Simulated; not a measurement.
**BiB2As (ordered alloy on zincblende lattice): maximally localised Wannier functions**

Aim: build maximally localised Wannier functions for BiB2As (ordered alloy on zincblende lattice) from several sets of trial orbitals, and check spreads and centres, and how well the models interpolate the bands. The runs, in order: PBE, anion s p, 6×6×6; PBE, anion s p, 4×4×4; PBE, anion s p, 8×8×8; PBE, anion p, 6×6×6; PBE, all s p, disentangled, 6×6×6; r2SCAN, anion s p, 6×6×6; r2SCAN, anion p, 6×6×6; r2SCAN, all s p, disentangled, 6×6×6 (level, trial orbitals, Wannier mesh).

Computed with an electronic-structure code (plane waves, PAW, unless a step's input says otherwise).

4 further runs of the same task are left out: 4 that didn't finish.

## 1. The structure to begin with

It takes space group R3m (No. 160, trigonal). The conventional cell has a = 3.636 Å, b = 3.636 Å, c = 17.888 Å, α = 90.00°, β = 90.00°, γ = 120.00°. Around As (site symmetry 3m) lie 4 B at 2.04 to 2.20 Å. Around Bi (site symmetry 3m) lie 4 B at 2.28 to 2.39 Å. B (site symmetry 3m) has 3 As at 2.20 Å and 1 Bi at 2.39 Å as nearest neighbours. Around B (site symmetry 3m) lie 1 As at 2.04 Å and 3 Bi at 2.28 Å.

Coordinates:

```cif
data_structure
_symmetry_space_group_name_H-M 'P 1'
_symmetry_Int_Tables_number 1
_cell_length_a 6.3214
_cell_length_b 6.3214
_cell_length_c 6.3214
_cell_angle_alpha 33.423
_cell_angle_beta 33.423
_cell_angle_gamma 33.423
_cell_volume 68.25
loop_
_atom_site_label
_atom_site_type_symbol
_atom_site_fract_x
_atom_site_fract_y
_atom_site_fract_z
_atom_site_occupancy
As1 As 0.00191 0.00191 0.00191 1
Bi1 Bi 0.49922 0.49922 0.49922 1
B1 B 0.63266 0.63266 0.63266 1
B2 B 0.11620 0.11620 0.11620 1
```

Cell and atoms come from an earlier r2SCAN relaxation. No run includes spin-orbit coupling, which matters for Bi.

## 2. PBE, anion s p, 6×6×6

File input.yaml:

```yaml
crystal:
  lattice:
    - [1.8177519243, 1.0494795628, 5.9627434043]
    - [-1.8177519243, 1.0494795628, 5.9627434043]
    - [0.0, -2.0989591256, 5.9627434043]
  atoms:
    - { symbol: As, position: [0.0019147743, 0.0019147743, 0.0019147743] }
    - { symbol: Bi, position: [0.4992215511, 0.4992215511, 0.4992215511] }
    - { symbol: B, position: [0.6326636107, 0.6326636107, 0.6326636107] }
    - { symbol: B, position: [0.1162000639, 0.1162000639, 0.1162000639] }
kpoints:
  mp_grid: { grid: [6, 6, 6] }
  band_path:
    path:
      - [[0.0, 0.0, 0.0], [-0.5, -0.5, -0.5], [-0.5, -0.1873187786357, -0.8126812213643]]
      - [[-0.1873187786357, 0.1873187786357, -0.5], [-6.2990045728e-17, -2.396875280315e-16, -0.5], [0.0, 0.0, 0.0], [-1.426019732059e-16, 0.3436593893178, -0.3436593893178]]
      - [[-0.3436593893178, -2.292010144305e-16, -0.6563406106822], [-0.5, -1.172795887683e-16, -0.5], [0.0, 0.0, 0.0]]
    npoints: 10
hamiltonian:
  xc: pbe
scf:
  occupations: { method: fixed }
  n_extra_bands: 6
output:
  forces: false
  stress: false
  eigenvalues: true
  wannier:
    kmesh: [6, 6, 6]
    projections: [{ species: As, l: s, shell: 4 }, { species: As, l: p, shell: 4 }]
    minimise: true
    write_hr: true
    conv_tol: 1.0e-08
    max_iter: 3000
```

On the command line:

```bash
> dft run input.yaml --threads 4 --pin off --max-ram 3686MiB --backend cpu --events-out ev --progress --plain --runs-dir out
```

What it wrote:

```text
Warning: RAYON_NUM_THREADS=4 ignored (pool sized by the plan → 4); use --threads N
basis.fft_grid_basis auto: the FFT boxes are laid along the combinations [[1, 0, -1], [0, 1, -1], [0, 0, 1]] of the cell's own vectors, 3.636, 3.636 and 6.321 Å long. The dense box has 25×25×45 points. Along the cell's own vectors, as sized, it would have 45×45×45, 3.24 times as many. Of the 6 symmetry operations that the crystal satisfies within crystal.symmetry.tolerance (time reversal apart; of a slab, those that keep its plane) the dense box along the cell's own vectors carries 6, and the one as laid loses 4 of those. basis.fft_grid_basis: typed keeps the cell's own vectors: state it where this run's energies or levels are differenced outside the engine with another run's, or held beside a run that keeps those vectors.
scf.n_extra_bands = 6 over 18 filled bands (N_el = 36.0): the run solves 24 bands
Engine: dft, aarch64-unknown-linux-gnu
Pseudopotentials: kind: paw
Pseudopotential: As, paw, valence charge 15, recommended cutoff 420 eV (normal), As.paw
Pseudopotential: Bi, paw, valence charge 15, recommended cutoff 420 eV (normal), Bi.paw
Pseudopotential: B, paw, valence charge 3, recommended cutoff 420 eV (normal), B.paw
Functional definition: PBE
  parameter kappa = 0.804
  parameter beta = 0.06672455060314922
  exchange = pbe_x(kappa = kappa, mu = beta*pi^2/3)
  correlation = pbe_c(beta = beta)
Crystal: 4 atoms, lattice volume = 68.251 Å³
Basis set: ecut = 420 eV, 1297 PW (Γ), FFT grids on a1−a3, a2−a3, a3
Bands: 24, of which v1, the nominal top of the filled ones, is band 18 counted from 1 (17 counted from 0)
Symmetry: 6 space group operations
Space group: R3m (ITA 160), of the structure as read, at distance tolerance 4.1e-5 Å
k-points: 32 of 216 (time reversal used)
Non-local potential: As, projectors of the file, l = 0: 2, l = 1: 2, l = 2: 3, l = 3: 1
Non-local potential: Bi, projectors of the file, l = 0: 2, l = 1: 2, l = 2: 2, l = 3: 2
Non-local potential: B, projectors of the file, l = 0: 2, l = 1: 2, l = 2: 1
PAW form: soft (Blöchl's): semilocal exchange-correlation on the pseudo side does not see the compensation charge
PAW one-centre angular grid: As, 590 points (default); XC on 64 Gauss nodes
PAW one-centre angular grid: Bi, 590 points (default); XC on 64 Gauss nodes
PAW one-centre angular grid: B, 110 points (default); XC on 64 Gauss nodes
Initial density: superposition of atomic densities (neutral atoms: chi_scale 0, normalization atom), corrected by the library's trained network
Initial wavefunctions: pseudopotential atomic-orbital guess
Functional: x = pbe(κ = 0.804, μ = 0.2195149727645171), c = pbe(β = 0.06672455060314922)
SCF iter   1: F=—  HF=-17562.434863 eV  |F-HF|=—  |Δ(HF+E_count)|=         —  Δρ=3.12e-3  dr2=2.57e-2  ethr=1.77e-3  ⟨swp⟩=5.0  Hψ=3012  notcnv=0  defer=126
preconditioner: auto → Resta (q_TF=auto, 2.452 Å⁻¹)  ε∞=4.1  [insulator: Δε(μ)=0.496 eV  Ē_g=10.252 eV  n_scr=22 (ndim 8)  ℏωp=18.0 eV  f_vac=0.005  ε∞_Penn≈4.1]
SCF iter   2: F=—  HF=-17562.428149 eV  |F-HF|=—  |Δ(HF+E_count)|=   6.71e-3  Δρ=1.32e-3  dr2=3.74e-3  ethr=7.13e-5  ⟨swp⟩=2.1  Hψ=1088  notcnv=0  defer=128
SCF iter   3: F=—  HF=-17562.427310 eV  |F-HF|=—  |Δ(HF+E_count)|=   8.38e-4  Δρ=5.24e-4  dr2=3.46e-4  ethr=1.04e-5  ⟨swp⟩=2.1  Hψ=930  notcnv=0  defer=128
SCF iter   4: F=—  HF=-17562.427271 eV  |F-HF|=—  |Δ(HF+E_count)|=   3.99e-5  Δρ=1.42e-4  dr2=1.58e-5  ethr=9.61e-7  ⟨swp⟩=2.6  Hψ=1353  notcnv=0  defer=128
SCF iter   5: F=—  HF=-17562.427274 eV  |F-HF|=—  |Δ(HF+E_count)|=   3.37e-6  Δρ=6.12e-5  dr2=3.15e-6  ethr=4.40e-8  ⟨swp⟩=2.0  Hψ=1299  notcnv=0  defer=51
SCF iter   6: F=—  HF=-17562.427275 eV  |F-HF|=—  |Δ(HF+E_count)|=   7.43e-7  Δρ=1.83e-5  dr2=2.37e-7  ethr=8.75e-9  ⟨swp⟩=2.0  Hψ=1283  notcnv=0  defer=51
SCF iter   7: F=-17562.427275 eV  HF=-17562.427275 eV  |F-HF|=5.46e-9  |Δ(HF+E_count)|=   2.53e-7  Δρ=3.57e-6  dr2=1.01e-8  ethr=2.78e-10  ⟨swp⟩=8.7  Hψ=3095  notcnv=0
SCF 1 converged in 7 iterations: F = -17562.427275 eV  dr2 = 1.01e-8
NSCF: frozen V_eff on 73 k-points
NSCF: frozen V_eff on 34 k-points
the Wannier pass solved 34 of the 216 points of its mesh, and has the states at the others by symmetry: states obtained by the crystal's operations at points that were solved too leave a residual of 4.12e-13 eV (read by the count's bands and the next), within 5.56e-6 eV
SCF converged after 7 iterations
Free energy (F): -17562.427275 eV
Harris-Foulkes:  -17562.427275 eV  (|F-HF|=5.46e-9)
Internal energy: -17562.427275 eV  (E = F + TS)
E sigma→0 (E₀):  -17562.427275 eV
Fermi energy:    11.261500 eV
--- Per-component energies (eV) ---
  E_band       = -300.797032
  E_kinetic    = 499.618057
  E_local      = -3302.873182  (includes V_loc(G=0)·N_el)
  E_nonlocal   = -85.758549
  E_hartree    = 1474.444302
  E_xc         = -291.648969
  E_vxc        = -296.302580  (∫ρ·V_xc dr)
  E_paw        = -12659.289375  (= ΣΔE_a)
  E_vpaw       = -64.370824  (= ΣTr[D̂ρ^β])
  E_aug_tail   = -0.000451  (compensation charges beyond the density's cutoff)
  E_ewald      = -3196.919108
  E_smearing   = -0.000000  (= −TS)
  E_closure    = 0.000000  (closes the sum)
  Σ components = -17562.427275   (vs F -17562.427275, Δ=0.00e0)
--- Band table (eV; the first three rows and the last of 32) ---
  k-point 0: bands = ["-25.4615", "-25.4615", "-25.4538", "-25.4403", "-25.4403", "-11.9946", "-11.9853", "-11.9853", "-11.8732", "-11.8732", "-3.8440", "-1.4219", "2.6189", "8.7497", "8.7497", "10.5864", "11.2615", "11.2615", "11.7995", "12.9642", "13.6848", "13.6848", "14.1173", "15.6111"]
  k-point 1: bands = ["-25.4615", "-25.4603", "-25.4531", "-25.4407", "-25.4404", "-12.0018", "-11.9663", "-11.9605", "-11.8849", "-11.8712", "-3.4768", "-1.1683", "2.9251", "6.8439", "8.2814", "8.8200", "9.8834", "10.2823", "12.7022", "13.6045", "13.8842", "14.8701", "14.9361", "15.8263"]
  k-point 2: bands = ["-25.4616", "-25.4578", "-25.4516", "-25.4415", "-25.4406", "-12.0241", "-11.9342", "-11.9275", "-11.8951", "-11.8498", "-2.4407", "-0.6220", "3.2549", "5.1338", "5.8267", "7.5965", "8.2295", "9.0857", "12.3670", "13.6117", "14.5415", "16.2747", "16.5764", "16.6045"]
  k-point 31: bands = ["-25.4615", "-25.4615", "-25.4538", "-25.4403", "-25.4403", "-11.9937", "-11.9854", "-11.9854", "-11.8732", "-11.8732", "-3.1043", "-2.8240", "5.5574", "6.4141", "8.9511", "8.9511", "10.5977", "10.5977", "11.7607", "13.5306", "14.4528", "14.4528", "15.5428", "15.9004"]
Wannier search: line search 1 of at most 3000: gauge-dependent spread (as the search counts it) 2.8998197 Å², largest recent change 8.1e-1 Å² and fall left 4.4e-2 Å² against conv_tol 1.0e-8 Å², 0 stops escaped
```

Run time: 7.5 s. Hardware: 4 threads of Arm Neoverse N1, shared host; peak memory 0.41 GiB.

wannier.win, as written (k points left out):

```
! dft wannier90 interface
! projections by site (counted from 0) and shell: 0 4S, 0 4P
! states of the run's bands (counted from 1): combinations of 11-18
! their least projectability: 0.6098
num_bands = 4
num_wann  = 4
num_iter  = 2000
conv_tol = 1e-8
conv_window = 5
guiding_centres = true
write_hr = true

begin unit_cell_cart
Ang
  1.8177519242873863  1.0494795628072828  5.9627434043
  -1.8177519242873863  1.0494795628072828  5.9627434043
  0.0  -2.0989591256145648  5.9627434043
end unit_cell_cart

begin atoms_frac
As  0.0019147743  0.0019147743  0.0019147743
Bi  0.4992215511  0.4992215511  0.4992215511
B  0.6326636107  0.6326636107  0.6326636107
B  0.1162000639  0.1162000639  0.1162000639
end atoms_frac

mp_grid = 6 6 6
```

wannier.win names the bands that the functions span: combinations of 11-18 (counted from 1; 18 are filled). Combinations are drawn from entangled bands, so such a model needn't follow any one band.

The head of wannier.spreads.toml:

```toml
omega_i_ang2 = 14.351966512285316
omega_d_ang2 = 0.04016376202296707
omega_od_ang2 = 0.7424534919994762
omega_total_ang2 = 15.13458376630776
least_projectability = 0.6098323059947391
b_vectors_match_mmn = true
n_iter = 22
converged = true
rejected_fitted_steps = 0
```

The functions (centres in Å, on-site energies from the top of the filled bands):

| n | x | y | z | spread (Å²) | on-site (eV) | nearest atoms | distance (Å) |
| --- | --- | --- | --- | --- | --- | --- | --- |
| 1 | -0.762 | 0.440 | -0.199 | 3.769 | -7.516 | As1 | 0.91 |
| 2 | 0.000 | 0.000 | 0.966 | 3.828 | -9.051 | As1 | 0.93 |
| 3 | 0.762 | 0.440 | -0.199 | 3.769 | -7.516 | As1 | 0.91 |
| 4 | 0.000 | -0.880 | -0.199 | 3.769 | -7.516 | As1 | 0.91 |

The largest hoppings ⟨m, 0|H|n, R⟩, one of each Hermitian pair (signs follow the phases of the functions):

| m | n | R | distance (Å) | t (eV) |
| --- | --- | --- | --- | --- |
| 1 | 4 | 0 0 0 | 1.52 | 1.785 |
| 1 | 3 | 0 0 0 | 1.52 | -1.785 |
| 3 | 4 | 0 0 0 | 1.52 | 1.785 |
| 1 | 2 | 0 0 0 | 1.46 | -1.581 |
| 2 | 4 | 0 0 0 | 1.46 | 1.581 |
| 2 | 3 | 0 0 0 | 1.46 | -1.581 |
| 3 | 4 | 1 0 -1 | 2.11 | 1.166 |
| 1 | 4 | 0 1 -1 | 2.11 | 1.166 |
| 3 | 1 | 1 -1 0 | 2.11 | -1.166 |
| 1 | 1 | 1 -1 0 | 3.64 | 0.344 |
| 1 | 1 | 0 1 -1 | 3.64 | 0.344 |
| 4 | 4 | 1 0 -1 | 3.64 | 0.344 |
| 3 | 3 | 1 0 -1 | 3.64 | 0.344 |
| 3 | 3 | 1 -1 0 | 3.64 | 0.344 |

Interpolated bands at the corners of the path, eV from the top of the filled bands:

```
point      e1      e2     e3     e4
    Γ  -14.45   -8.67  -2.51  -2.51
    T  -14.25  -10.06  -2.31  -2.31
  H_2  -12.22   -8.24  -5.81  -5.62
  H_0  -12.22   -8.24  -5.81  -5.62
    L  -12.58   -8.01  -5.25  -3.93
    Γ  -14.45   -8.67  -2.51  -2.51
  S_0  -12.22   -8.23  -6.00  -5.76
  S_2  -12.22   -8.23  -6.00  -5.76
    F  -12.70   -8.71  -7.11  -4.32
    Γ  -14.45   -8.67  -2.51  -2.51
```

Along the path each interpolated band stays within 0.75, 4.05, 1.54, 0.34 eV of the nearest computed level, from the lowest band up.

Misses of an eV or more mean that the model does not follow those bands.

## 3. PBE, anion s p, 4×4×4

input.yaml, as its differences from that of step 2:

```diff
@@ -28,3 +28,3 @@
   wannier:
-    kmesh: [6, 6, 6]
+    kmesh: [4, 4, 4]
     projections: [{ species: As, l: s, shell: 4 }, { species: As, l: p, shell: 4 }]
```

On the command line:

```bash
> dft run input.yaml --threads 4 --pin off --max-ram 3686MiB --backend cpu --events-out ev --progress --plain --runs-dir out
```

What it wrote, shortened:

```text
Warning: RAYON_NUM_THREADS=4 ignored (pool sized by the plan → 4); use --threads N
[...]
scf.n_extra_bands = 6 over 18 filled bands (N_el = 36.0): the run solves 24 bands
[...]
[... 4 set-up lines as earlier in the session ...]
[...]
SCF converged after 7 iterations
Free energy (F): -17562.427275 eV
[...]
E sigma→0 (E₀):  -17562.427275 eV
Fermi energy:    11.261500 eV
[...]
--- Band table (eV; the first three rows and the last of 32) ---
[... band rows left out ...]
[...]
Wannier search: line search 1 of at most 3000: gauge-dependent spread (as the search counts it) 2.7158635 Å², largest recent change 6.6e-1 Å² and fall left 9.1e-2 Å² against conv_tol 1.0e-8 Å², 0 stops escaped
```

Wall time 6.3 s (4 threads of Arm Neoverse N1, shared host); peak memory 0.4 GiB.

wannier.win names the bands that the functions span: combinations of 11-17 (counted from 1; 18 are filled). Combinations are drawn from entangled bands, so such a model needn't follow any one band.

The head of wannier.spreads.toml:

```toml
omega_i_ang2 = 10.81453953335756
omega_d_ang2 = 0.033557663347026465
omega_od_ang2 = 0.7370547501108989
omega_total_ang2 = 11.585151946815486
least_projectability = 0.6335192699785946
b_vectors_match_mmn = true
n_iter = 22
converged = true
rejected_fitted_steps = 0
```

The functions (centres in Å, on-site energies from the top of the filled bands):

```
n       x       y       z  spread (Å²)  on-site (eV)  nearest atoms  distance (Å)
1  -0.784   0.452  -0.222        2.788        -7.556            As1          0.94
2   0.000   0.000   1.018        3.221        -8.970            As1          0.98
3   0.784   0.452  -0.222        2.788        -7.556            As1          0.94
4   0.000  -0.905  -0.222        2.788        -7.556            As1          0.94
```

Along the path each interpolated band stays within 0.73, 4.10, 1.27, 0.35 eV of the nearest computed level, from the lowest band up.

Misses of an eV or more mean that the model does not follow those bands.

## 4. PBE, anion s p, 8×8×8

input.yaml, as its differences from that of step 3:

```diff
@@ -28,3 +28,3 @@
   wannier:
-    kmesh: [4, 4, 4]
+    kmesh: [8, 8, 8]
     projections: [{ species: As, l: s, shell: 4 }, { species: As, l: p, shell: 4 }]
```

On the command line:

```bash
> dft run input.yaml --threads 4 --pin off --max-ram 3686MiB --backend cpu --events-out ev --progress --plain --runs-dir out
```

What it wrote, shortened:

```text
Warning: RAYON_NUM_THREADS=4 ignored (pool sized by the plan → 4); use --threads N
[...]
scf.n_extra_bands = 6 over 18 filled bands (N_el = 36.0): the run solves 24 bands
[...]
[... 4 set-up lines as earlier in the session ...]
[...]
SCF converged after 7 iterations
Free energy (F): -17562.427275 eV
[...]
E sigma→0 (E₀):  -17562.427275 eV
Fermi energy:    11.261500 eV
[...]
--- Band table (eV; the first three rows and the last of 32) ---
[... band rows left out ...]
[...]
Wannier search: line search 1 of at most 3000: gauge-dependent spread (as the search counts it) 2.9613570 Å², largest recent change 9.6e-1 Å² and fall left 3.2e-2 Å² against conv_tol 1.0e-8 Å², 0 stops escaped
```

It took 11 s on 4 threads of Arm Neoverse N1, shared host; peak memory 0.55 GiB.

wannier.win names the bands that the functions span: combinations of 11-18 (counted from 1; 18 are filled). Combinations are drawn from entangled bands, so such a model needn't follow any one band.

The head of wannier.spreads.toml:

```toml
omega_i_ang2 = 17.225489609087845
omega_d_ang2 = 0.04274231503508421
omega_od_ang2 = 0.7539644926355465
omega_total_ang2 = 18.022196416758476
least_projectability = 0.6128070178142394
b_vectors_match_mmn = true
n_iter = 22
converged = true
rejected_fitted_steps = 0
```

The functions (centres in Å, on-site energies from the top of the filled bands):

```
n       x       y       z  spread (Å²)  on-site (eV)  nearest atoms  distance (Å)
1   0.754   0.435  -0.191        4.517        -7.520            As1          0.90
2   0.000   0.000   0.966        4.472        -9.045            As1          0.93
3  -0.754   0.435  -0.191        4.517        -7.520            As1          0.90
4   0.000  -0.871  -0.191        4.517        -7.520            As1          0.90
```

Along the path each interpolated band stays within 0.74, 4.03, 1.57, 0.45 eV of the nearest computed level, from the lowest band up.

Misses of an eV or more mean that the model does not follow those bands.

(Part 1 of 3 ends here.)
